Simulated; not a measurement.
# Hf2SnSe6: what a guessed cell relaxes into

Aim: relax a trial structure of Hf2SnSe6 and see where it ends.

Program: an electronic-structure code. Level of theory: DFT PBE, scalar-relativistic, plane waves, PAW. These are calculated values, not measurements.

1 further run of the same task is left out (it didn't finish).

## 1. Starting point

Symmetry: R-3, No. 148, trigonal system. Conventional cell: a = 6.651 Å, b = 6.651 Å, c = 18.549 Å, α = 90.00°, β = 90.00°, γ = 120.00°. Hf (site symmetry 3) is surrounded by 6 Se at 2.70 Å. Around Sn (site symmetry -3) lie 6 Se at 2.70 Å. Se (site symmetry 1) has 2 Hf at 2.70 Å and 1 Sn at 2.70 Å as nearest neighbours.

As a file:

```
Hf Sn Se
1.0
     3.32567    1.92008    6.18294
    -3.32567    1.92008    6.18294
     0.00000   -3.84015    6.18294
Hf Sn Se
2 1 6
Direct
  0.83333 0.83333 0.83333
  0.16667 0.16667 0.16667
  0.50000 0.50000 0.50000
  0.08367 0.41700 0.75033
  0.41700 0.75033 0.08367
  0.75033 0.08367 0.41700
  0.91633 0.58300 0.24967
  0.24967 0.91633 0.58300
  0.58300 0.24967 0.91633
```

The start is an ordering of an alloy on its end members' structure types: elements ordered on the sites of the SnSe2 type, Sn/Hf on Sn (R-3, No. 148).

## 2. Probe: one point on a coarse mesh

input.yaml reads:

```yaml
crystal:
  lattice:
    - [3.32566908, 1.92007594, 6.18293672]
    - [-3.32566908, 1.92007594, 6.18293672]
    - [0.0, -3.84015187, 6.18293672]
  atoms:
    - { symbol: Hf, position: [0.83333333, 0.83333333, 0.83333333] }
    - { symbol: Hf, position: [0.16666667, 0.16666667, 0.16666667] }
    - { symbol: Sn, position: [0.5, 0.5, 0.5] }
    - { symbol: Se, position: [0.08366667, 0.417, 0.75033333] }
    - { symbol: Se, position: [0.417, 0.75033333, 0.08366667] }
    - { symbol: Se, position: [0.75033333, 0.08366667, 0.417] }
    - { symbol: Se, position: [0.91633333, 0.583, 0.24966667] }
    - { symbol: Se, position: [0.24966667, 0.91633333, 0.583] }
    - { symbol: Se, position: [0.583, 0.24966667, 0.91633333] }
basis:
  ecutwfc: 420
kpoints:
  mp_grid: { grid: [3, 3, 3] }
hamiltonian:
  xc: pbe
scf:
  occupations: { method: gaussian, width: 0.1 }
  lower_state_search: "off"
output:
  forces: true
  stress: true
  eigenvalues: true
```

Launch:

```
> dft run input.yaml --threads 1 --pin off --max-ram 2560MiB --backend cpu --events-out ev --progress --plain --runs-dir out
```

What it wrote (excerpt; [...] marks lines left out):

```text
[...]
SCF converged after 7 iterations
Free energy (F): -70289.836222 eV
[...]
E sigma→0 (E₀):  -70289.832057 eV
Entropy (-TS):   -0.008331 eV (-0.926 meV/atom)
Fermi energy:    9.228916 eV
[...]
--- Forces (eV/Å), atoms counted from 1 ---
  atom   1  Hf    -0.00000000     0.00000000     0.00680529
  atom   2  Hf     0.00000000    -0.00000000    -0.00680529
  atom   3  Sn    -0.00000000     0.00000000     0.00000000
  atom   4  Se    -0.12701734    -0.24367967    -0.19266546
  atom   5  Se    -0.14752411     0.23184008    -0.19266546
  atom   6  Se     0.27454145     0.01183959    -0.19266546
  atom   7  Se     0.12701734     0.24367967     0.19266546
  atom   8  Se    -0.27454145    -0.01183959     0.19266546
[...]
--- Stress (GPa, compression-positive) ---
        0.798774      -0.000000       0.000000
        0.000000       0.798774       0.000000
       -0.000000       0.000000       2.547637
  P = ⅓ Tr σ = 1.3817 GPa (13.817 kbar)
--- Band table (eV; the first three rows and the last of 6) ---
[...]
```

It took 4.3 s on 1 thread of Intel Xeon 6975P-C (Granite Rapids), shared host; peak memory 0.61 GiB.

Read-out: pressure 1.4 GPa, largest force 0.34 eV/Å, gap on this mesh none (metal). The relaxation goes to the converged mesh at once.

## 3. Relaxation on the finer mesh

input.yaml, as its differences from that of step 2:

```diff
@@ -18,3 +18,3 @@
 kpoints:
-  mp_grid: { grid: [3, 3, 3] }
+  mp_grid: { grid: [6, 6, 6] }
 hamiltonian:
@@ -23,3 +23,2 @@
   occupations: { method: gaussian, width: 0.1 }
-  lower_state_search: "off"
 output:
@@ -28 +27,6 @@
   eigenvalues: true
+relax:
+  adjacent_minimum: "off"
+  f_tol: 0.01
+  max_steps: 80
+  cell: { stress_tol: 0.05 }
```

Launch:

```
> dft run input.yaml --threads 1 --pin off --max-ram 2560MiB --backend cpu --events-out ev --progress --plain --runs-dir out
```

What it wrote:

```text
Warning: RAYON_NUM_THREADS=1 ignored (pool sized by the plan → 1); use --threads N
Engine: dft, x86_64-unknown-linux-gnu
Pseudopotentials: kind: paw
Pseudopotential: Hf, paw, valence charge 26, recommended cutoff 420 eV (normal), Hf.paw
Pseudopotential: Sn, paw, valence charge 14, recommended cutoff 420 eV (normal), Sn.paw
Pseudopotential: Se, paw, valence charge 16, recommended cutoff 420 eV (normal), Se.paw
Functional definition: PBE
  parameter kappa = 0.804
  parameter beta = 0.06672455060314922
  exchange = pbe_x(kappa = kappa, mu = beta*pi^2/3)
  correlation = pbe_c(beta = beta)
Crystal: 9 atoms, lattice volume = 236.888 Å³
Basis set: ecut = 420 eV, 4635 PW (Γ), exchange–correlation on 100×100×100 points (8 copies of the dense FFT grid, shifted against one another)
Bands: 98, of which v1, the nominal top of the filled ones, is band 81 counted from 1 (80 counted from 0)
Symmetry: 6 space group operations
Space group: R-3 (ITA 148), of the structure as read, at distance tolerance 6.2e-5 Å
k-points: 40 of 216
Non-local potential: Hf, projectors of the file, l = 0: 3, l = 1: 2, l = 2: 2, l = 3: 3
Non-local potential: Sn, projectors of the file, l = 0: 2, l = 1: 2, l = 2: 2, l = 3: 2
Non-local potential: Se, projectors of the file, l = 0: 2, l = 1: 2, l = 2: 3, l = 3: 1
PAW form: soft (Blöchl's): semilocal exchange-correlation on the pseudo side does not see the compensation charge
PAW one-centre angular grid: Hf, 590 points (default); XC on 64 Gauss nodes
PAW one-centre angular grid: Sn, 590 points (default); XC on 64 Gauss nodes
PAW one-centre angular grid: Se, 590 points (default); XC on 64 Gauss nodes
Initial density: superposition of atomic densities (neutral atoms: chi_scale 0, normalization atom), corrected by the library's trained network
Initial wavefunctions: pseudopotential atomic-orbital guess
Functional: x = pbe(κ = 0.804, μ = 0.2195149727645171), c = pbe(β = 0.06672455060314922)
SCF iter   1: F=—  HF=-70289.863053 eV  |F-HF|=—  |Δ(HF+E_count)|=         —  Δρ=2.54e-3  dr2=2.79e-2  ethr=1.77e-3  ⟨swp⟩=5.7  Hψ=13262  notcnv=0  defer=29
preconditioner: auto → Kerker (q_TF=auto, 2.561 Å⁻¹)  [metal: Δε(μ)=0.086 eV  Ē_g=13.432 eV  σ=0.100 eV  W_gap=0.45  n_scr=58 (ndim 8)  ℏωp=22.4 eV  f_vac=0.119  D(μ)=0.79/eV (n_scr^D=0)]
SCF iter   2: F=—  HF=-70289.860001 eV  |F-HF|=—  |Δ(HF+E_count)|=   3.05e-3  Δρ=1.46e-3  dr2=8.53e-3  ethr=1.72e-5  ⟨swp⟩=2.0  Hψ=5240  notcnv=0  defer=45
SCF iter   3: F=—  HF=-70289.859463 eV  |F-HF|=—  |Δ(HF+E_count)|=   5.38e-4  Δρ=3.68e-4  dr2=1.31e-3  ethr=5.26e-6  ⟨swp⟩=2.0  Hψ=4939  notcnv=0  defer=45
SCF iter   4: F=—  HF=-70289.859191 eV  |F-HF|=—  |Δ(HF+E_count)|=   2.72e-4  Δρ=2.40e-4  dr2=4.50e-4  ethr=8.07e-7  ⟨swp⟩=2.0  Hψ=6717  notcnv=0  defer=45
SCF iter   5: F=—  HF=-70289.859138 eV  |F-HF|=—  |Δ(HF+E_count)|=   5.29e-5  Δρ=1.37e-4  dr2=1.53e-4  ethr=2.78e-7  ⟨swp⟩=2.0  Hψ=5294  notcnv=0  defer=45
SCF iter   6: F=—  HF=-70289.859135 eV  |F-HF|=—  |Δ(HF+E_count)|=   2.72e-6  Δρ=7.06e-5  dr2=3.30e-5  ethr=9.46e-8  ⟨swp⟩=2.0  Hψ=4979  notcnv=0  defer=45
SCF iter   7: F=—  HF=-70289.859052 eV  |F-HF|=—  |Δ(HF+E_count)|=   8.29e-5  Δρ=2.85e-5  dr2=4.60e-6  ethr=2.03e-8  ⟨swp⟩=2.0  Hψ=4978  notcnv=0  defer=45
SCF iter   8: F=—  HF=-70289.859056 eV  |F-HF|=—  |Δ(HF+E_count)|=   3.66e-6  Δρ=1.14e-5  dr2=4.58e-7  ethr=2.84e-9  ⟨swp⟩=2.0  Hψ=6742  notcnv=0  defer=45
SCF iter   9: F=-70289.859057 eV  HF=-70289.859057 eV  |F-HF|=5.99e-8  |Δ(HF+E_count)|=   6.81e-7  Δρ=3.64e-6  dr2=4.93e-8  ethr=6.17e-11  ⟨swp⟩=10.2  Hψ=17526  notcnv=0
SCF 1 converged in 9 iterations: F = -70289.859057 eV  dr2 = 4.93e-8
relax step   1: F+E_penalty+E_count = -70289.85905689 eV  Δ(F+E_penalty+E_count) = +0.000e0 eV  max|allowed force component| = 2.687e-1 eV/Å  Δτ_max = 0.0000 Å  P = +1.374 GPa  Ω = 236.888 Å³  (9 SCF iters, dr2 threshold 1.00e-7 eV, accepted)
[... from here on, the SCF cycles and remarks between the steps are left out ...]
relax step   2: F+E_penalty+E_count = -70289.92956264 eV  Δ(F+E_penalty+E_count) = -7.051e-2 eV  max|allowed force component| = 2.911e-1 eV/Å  Δτ_max = 0.0833 Å  P = -0.873 GPa  Ω = 245.809 Å³  energy of the carried Pulay correction = -1.481e-3 eV  (10 SCF iters, dr2 threshold 9.00e-7 eV, accepted)
relax step   3: F+E_penalty+E_count = -70289.99158132 eV  Δ(F+E_penalty+E_count) = -6.202e-2 eV  max|allowed force component| = 1.476e-1 eV/Å  Δτ_max = 0.0886 Å  P = +0.214 GPa  Ω = 254.218 Å³  energy of the carried Pulay correction = -2.827e-3 eV  (8 SCF iters, dr2 threshold 9.00e-7 eV, accepted)
relax step   4: F+E_penalty+E_count = -70290.01296837 eV  Δ(F+E_penalty+E_count) = -2.139e-2 eV  max|allowed force component| = 6.133e-2 eV/Å  Δτ_max = 0.0278 Å  P = +0.529 GPa  Ω = 254.947 Å³  energy of the carried Pulay correction = -2.942e-3 eV  (6 SCF iters, dr2 threshold 9.00e-7 eV, accepted)
relax step   5: F+E_penalty+E_count = -70290.01816667 eV  Δ(F+E_penalty+E_count) = -5.198e-3 eV  max|allowed force component| = 1.214e-2 eV/Å  Δτ_max = 0.0110 Å  P = +0.154 GPa  Ω = 258.262 Å³  energy of the carried Pulay correction = -3.459e-3 eV  (7 SCF iters, dr2 threshold 9.00e-7 eV, accepted)
relax step   6: F+E_penalty+E_count = -70290.02027653 eV  Δ(F+E_penalty+E_count) = -2.110e-3 eV  max|allowed force component| = 1.408e-3 eV/Å  Δτ_max = 0.0262 Å  P = -0.002 GPa  Ω = 263.519 Å³  energy of the carried Pulay correction = -4.264e-3 eV  (8 SCF iters, dr2 threshold 1.24e-7 eV, accepted)
relax step   7: F+E_penalty+E_count = -70290.02811909 eV  Δ(F+E_penalty+E_count) = -7.843e-3 eV  max|allowed force component| = 2.552e-3 eV/Å  Δτ_max = 0.0000 Å  P = +0.027 GPa  Ω = 263.519 Å³  stress off target by 9.14e-2 GPa  SCF on the basis re-selected at this cell (its energy is not comparable with the rows above)  (8 SCF iters)
relax step   8: F+E_penalty+E_count = -70290.02919526 eV  Δ(F+E_penalty+E_count) = -1.076e-3 eV  max|allowed force component| = 1.182e-3 eV/Å  Δτ_max = 0.0145 Å  P = +0.021 GPa  Ω = 266.239 Å³  energy of the carried Pulay correction = -3.923e-4 eV  (8 SCF iters, dr2 threshold 2.09e-8 eV, accepted)
relax step   9: F+E_penalty+E_count = -70290.02959611 eV  Δ(F+E_penalty+E_count) = -4.009e-4 eV  max|allowed force component| = 6.201e-3 eV/Å  Δτ_max = 0.0226 Å  P = +0.033 GPa  Ω = 270.496 Å³  energy of the carried Pulay correction = -1.023e-3 eV  (9 SCF iters, dr2 threshold 8.30e-9 eV, accepted)
relax step  10: F+E_penalty+E_count = -70290.02959771 eV  Δ(F+E_penalty+E_count) = -1.601e-6 eV  max|allowed force component| = 5.562e-3 eV/Å  Δτ_max = 0.0001 Å  P = +0.030 GPa  Ω = 270.508 Å³  energy of the carried Pulay correction = -1.024e-3 eV  (4 SCF iters, dr2 threshold 6.49e-9 eV, accepted)
relax step  11: F+E_penalty+E_count = -70290.02947780 eV  Δ(F+E_penalty+E_count) = +1.199e-4 eV  max|allowed force component| = 2.059e-3 eV/Å  Δτ_max = 0.0068 Å  P = +0.011 GPa  Ω = 271.924 Å³  energy of the carried Pulay correction = -1.238e-3 eV  (10 SCF iters, accepted)
relax step  12: F+E_penalty+E_count = -70290.03073243 eV  Δ(F+E_penalty+E_count) = -1.255e-3 eV  max|allowed force component| = 2.054e-3 eV/Å  Δτ_max = 0.0000 Å  P = +0.008 GPa  Ω = 271.924 Å³  stress off target by 1.08e-2 GPa  SCF on the basis re-selected at this cell (its energy is not comparable with the rows above)  (8 SCF iters)
basis re-selected at this cell: Δ(F+E_penalty+E_count) = -1.255e-3 eV, ΔP = -0.002 GPa vs the last step (what re-selecting the basis moved, of the pressure what is left beyond the Pulay correction that the steps carried, after the strain that the cell walked since its last selection, with what the two solves' SCF thresholds leave and, on support functions, any second-order correction that the steps lacked; it is no measure of the basis error at this ecutwfc). The dense FFT grid was sized anew with the basis: this SCF ran on 60×60×60 points, the steps before it on 54×54×54, so part of this shift can come from that change (see relax.cell in the input reference). This SCF's stress stands 1.08e-2 GPa from its target on what of the cell is left free (relax.cell.stress_tol is 5.00e-2 GPa) and its largest allowed force component is 2.05e-3 eV/Å (relax.f_tol is 1.00e-2 eV/Å): within both
SCF converged after 8 iterations
Free energy (F): -70290.030732 eV
Harris-Foulkes:  -70290.030732 eV  (|F-HF|=2.04e-10)
Internal energy: -70290.027961 eV  (E = F + TS)
E sigma→0 (E₀):  -70290.029347 eV
Entropy (-TS):   -0.002772 eV (-0.308 meV/atom)
Fermi energy:    7.255824 eV
--- Per-component energies (eV) ---
  E_band       = -3055.607386
  E_kinetic    = 1735.593868
  E_local      = -36472.422572  (includes V_loc(G=0)·N_el)
  E_nonlocal   = -6095.691020
  E_hartree    = 17591.922847
  E_xc         = -1604.378981
  E_vxc        = -1212.971884  (∫ρ·V_xc dr)
  E_paw        = -29459.745361  (= ΣΔE_a)
  E_vpaw       = 3806.042534  (= ΣTr[D̂ρ^β])
  E_aug_tail   = -0.003520  (compensation charges beyond the density's cutoff)
  E_ewald      = -15985.303220
  E_smearing   = -0.002772  (= −TS)
  E_closure    = 0.000000  (closes the sum)
  Σ components = -70290.030732   (vs F -70290.030732, Δ=0.00e0)
--- Forces (eV/Å), atoms counted from 1 ---
  atom   1  Hf    -0.00000000    -0.00000000    -0.00205435
  atom   2  Hf     0.00000000     0.00000000     0.00205435
  atom   3  Sn     0.00000000     0.00000000    -0.00000000
  atom   4  Se    -0.00079165    -0.00038101     0.00003162
  atom   5  Se     0.00006586     0.00087610     0.00003162
  atom   6  Se     0.00072579    -0.00049509     0.00003162
  atom   7  Se     0.00079165     0.00038101    -0.00003162
  atom   8  Se    -0.00072579     0.00049509    -0.00003162
  atom   9  Se    -0.00006586    -0.00087610    -0.00003162
  max |Σ_I F_I| component: 2.17e-18 eV/Å
--- Stress (GPa, compression-positive) ---
        0.010817      -0.000000       0.000000
        0.000000       0.010817      -0.000000
        0.000000      -0.000000       0.003845
  P = ⅓ Tr σ = 0.0085 GPa (0.085 kbar)
--- Band table (eV; the first three rows and the last of 40) ---
  k-point 0: bands = ["-55.2591", "-55.2569", "-39.5442", "-39.5442", "-39.5441", "-39.5441", "-39.5440", "-39.5440", "-39.5207", "-39.5207", "-39.5206", "-39.5206", "-39.5206", "-39.5205", "-39.5183", "-39.5182", "-39.5182", "-39.5182", "-39.5181", "-39.5181", "-39.4617", "-39.4617", "-39.4617", "-39.4616", "-39.4616", "-39.4612", "-39.4553", "-39.4552", "-39.4552", "-39.4551", "-39.4549", "-39.4549", "-23.9179", "-23.9179", "-23.8678", "-23.8678", "-23.8636", "-23.8458", "-14.3307", "-14.3307", "-14.2846", "-14.2846", "-14.2695", "-6.0476", "-5.3035", "-5.2391", "-5.2391", "-5.2299", "-5.2273", "-5.2241", "-5.2238", "-5.2238", "-5.2134", "-5.2046", "-5.2046", "-5.2015", "-5.2015", "-5.1926", "-4.7592", "-4.7053", "-4.7053", "-4.4113", "-4.4113", "0.2790", "3.1406", "3.1406", "3.2842", "3.3544", "4.2119", "4.2429", "4.2429", "5.0592", "5.0592", "5.1162", "5.1899", "5.1899", "6.3972", "6.3972", "6.6710", "7.1727", "7.1727", "7.7914", "9.4241", "9.4241", "9.5337", "9.9331", "10.0041", "10.0041", "11.2403", "11.4813", "11.4813", "12.0124", "12.2289", "12.2289", "12.9048", "12.9048", "13.9536", "13.9536"]
[... 3 lines left out ...]
--- Relaxed structure (10 steps of the walk, 10 accepted, 2 SCFs on fresh bases) ---
  F+E_penalty+E_count = -70290.03073243 eV   max|allowed force component| = 2.054e-3 eV/Å   (the final SCF, on the basis selected at the relaxed cell)
  cell:  # Å, volume = 271.9238 Å³
    - [3.305939230296043, 1.9086849064720335, 7.182354521907569]
    - [-3.305939230296043, 1.9086849064720335, 7.182354521907569]
    - [1.1594750428518409e-18, -3.8173698071358606, 7.182354523451078]
  atoms:
    - { symbol: Hf, position: [0.8333514756588839, 0.8333514756588839, 0.833351475658884] }
    - { symbol: Hf, position: [0.16664852434111627, 0.16664852434111627, 0.16664852434111627] }
    - { symbol: Sn, position: [0.5000000000000001, 0.5000000000000001, 0.5000000000000001] }
    - { symbol: Se, position: [0.08681895689300473, 0.4263338353393959, 0.7659501264697728] }
    - { symbol: Se, position: [0.42633383533939573, 0.7659501264697727, 0.08681895689300473] }
    - { symbol: Se, position: [0.7659501264697728, 0.08681895689300456, 0.42633383533939584] }
    - { symbol: Se, position: [0.9131810431069955, 0.5736661646606044, 0.23404987353022766] }
    - { symbol: Se, position: [0.23404987353022716, 0.9131810431069953, 0.573666164660604] }
    - { symbol: Se, position: [0.5736661646606043, 0.23404987353022744, 0.9131810431069955] }
```

Run time: 6.7 min. Hardware: 1 thread of Intel Xeon 6975P-C (Granite Rapids), shared host; peak memory 1.1 GiB.

Step by step:

```
step  energy from step 1 (eV/cell)  largest force component (eV/Å)  pressure (GPa)  volume (Å³)
   1                        0.0000                          0.2687            1.37       236.89
   2                       -0.0705                          0.2911           -0.87       245.81
   3                       -0.1325                          0.1476            0.21       254.22
   4                       -0.1539                          0.0613            0.53       254.95
   5                       -0.1591                          0.0121            0.15       258.26
   6                       -0.1612                          0.0014            0.00       263.52
   7                       -0.1691                          0.0026            0.03       263.52
   8                       -0.1701                          0.0012            0.02       266.24
   9                       -0.1705                          0.0062            0.03       270.50
  10                       -0.1705                          0.0056            0.03       270.51
  11                       -0.1704                          0.0021            0.01       271.92
  12                       -0.1717                          0.0021            0.01       271.92
```

Step 1 is the start. Steps 7, 12 each repeat the geometry before them on a plane-wave basis chosen anew, so the energy can jump there without any move.

Lengths and angles in the start's conventional setting:

|  | before | after | change |
| --- | --- | --- | --- |
| a (Å) | 6.651 | 6.612 | -0.6 % |
| b (Å) | 6.651 | 6.612 | -0.6 % |
| c (Å) | 18.549 | 21.547 | +16.2 % |
| volume (Å³/atom) | 26.32 | 30.21 | +14.8 % |
| shortest distance (Å) | 2.699 | 2.699 | 0.0 % |
| space group (0.01 Å) | R-3 | R-3 | same |

The end holds layers, chains or molecules that no bond joins, and this functional has no dispersion term, so the space between them comes out too large.

Forces and stress were held to the start's 6 operations: a distortion of lower symmetry was not tested.

## 4. Changed: ecutwfc 800 eV, xc_grid 1, mp_grid.grid [5, 5, 5]

input.yaml reads:

```yaml
crystal:
  lattice:
    - [3.3059392303, 1.9086849065, 7.1823545219]
    - [-3.3059392303, 1.9086849065, 7.1823545219]
    - [0.0, -3.8173698071, 7.1823545235]
  atoms:
    - { symbol: Hf, position: [0.8333514757, 0.8333514757, 0.8333514757] }
    - { symbol: Hf, position: [0.1666485243, 0.1666485243, 0.1666485243] }
    - { symbol: Sn, position: [0.5, 0.5, 0.5] }
    - { symbol: Se, position: [0.0868189569, 0.4263338353, 0.7659501265] }
    - { symbol: Se, position: [0.4263338353, 0.7659501265, 0.0868189569] }
    - { symbol: Se, position: [0.7659501265, 0.0868189569, 0.4263338353] }
    - { symbol: Se, position: [0.9131810431, 0.5736661647, 0.2340498735] }
    - { symbol: Se, position: [0.2340498735, 0.9131810431, 0.5736661647] }
    - { symbol: Se, position: [0.5736661647, 0.2340498735, 0.9131810431] }
basis:
  ecutwfc: "800 eV"
  xc_grid: 1
kpoints:
  mp_grid: { grid: [5, 5, 5] }
hamiltonian:
  xc: pbe
scf:
  occupations: { method: gaussian, width: 0.1 }
output:
  forces: true
  eigenvalues: true
  stress: true
```

Launch:

```
> dft run input.yaml --threads 1 --pin off --max-ram 2560MiB --backend cpu --events-out ev --progress --plain --runs-dir out
```

What it wrote (excerpt; [...] marks lines left out):

```text
Warning: RAYON_NUM_THREADS=1 ignored (pool sized by the plan → 1); use --threads N
[...]
[... 5 set-up lines as earlier in the session ...]
[...]
Crystal: 9 atoms, lattice volume = 271.924 Å³
Basis set: ecut = 800 eV, 13959 PW (Γ)
Bands: 98, of which v1, the nominal top of the filled ones, is band 81 counted from 1 (80 counted from 0)
[... 1 set-up line as earlier in the session ...]
Space group: R-3 (ITA 148), of the structure as read, at distance tolerance 6.5e-5 Å
k-points: 23 of 125
[...]
SCF iter   1: F=—  HF=-70290.044844 eV  |F-HF|=—  |Δ(HF+E_count)|=         —  Δρ=2.69e-3  dr2=5.46e-2  ethr=1.77e-3  ⟨swp⟩=5.4  Hψ=7615  notcnv=0  defer=26
[...]
SCF converged after 8 iterations
Free energy (F): -70290.036527 eV
[...]
E sigma→0 (E₀):  -70290.035672 eV
Entropy (-TS):   -0.001710 eV (-0.190 meV/atom)
Fermi energy:    7.297248 eV
[...]
--- Forces (eV/Å), atoms counted from 1 ---
  atom   1  Hf    -0.00000000    -0.00000000    -0.00201516
  atom   2  Hf     0.00000000     0.00000000     0.00201516
  atom   3  Sn    -0.00000000     0.00000000     0.00000000
  atom   4  Se     0.00152047     0.00363427     0.00326508
  atom   5  Se     0.00238713    -0.00313390     0.00326508
  atom   6  Se    -0.00390761    -0.00050037     0.00326508
  atom   7  Se    -0.00152047    -0.00363427    -0.00326508
  atom   8  Se     0.00390761     0.00050037    -0.00326508
[...]
--- Stress (GPa, compression-positive) ---
        0.008453      -0.000000      -0.000000
        0.000000       0.008453      -0.000000
       -0.000000      -0.000000      -0.014903
  P = ⅓ Tr σ = 0.0007 GPa (0.007 kbar)
--- Band table (eV; the first three rows and the last of 23) ---
[...]
```

It took 50 s on 1 thread of Intel Xeon 6975P-C (Granite Rapids), shared host; peak memory 1.6 GiB.

| run | ending | energy change | pressure (GPa) | gap (eV) | force (eV/Å) | cycles | time |
| --- | --- | --- | --- | --- | --- | --- | --- |
| step 3 | converged | 0 | 0.0 | 0.17 | 0.00 | - | 6.7 min |
| variant | converged | -0.6 meV/atom | 0.0 | 0.28 | 0.01 | 8 | 50 s |

Changing the cutoff, numerical grids and k-point mesh moves the energy by -0.6 meV/atom, and the gap on the mesh goes from 0.17 to 0.28 eV. More than one kind of setting changed, and this run alone doesn't tell their shares apart. A gap read on a mesh depends on which points the mesh holds, and a coarse mesh shifts the density too.

(Continued in part 2 of 2.)
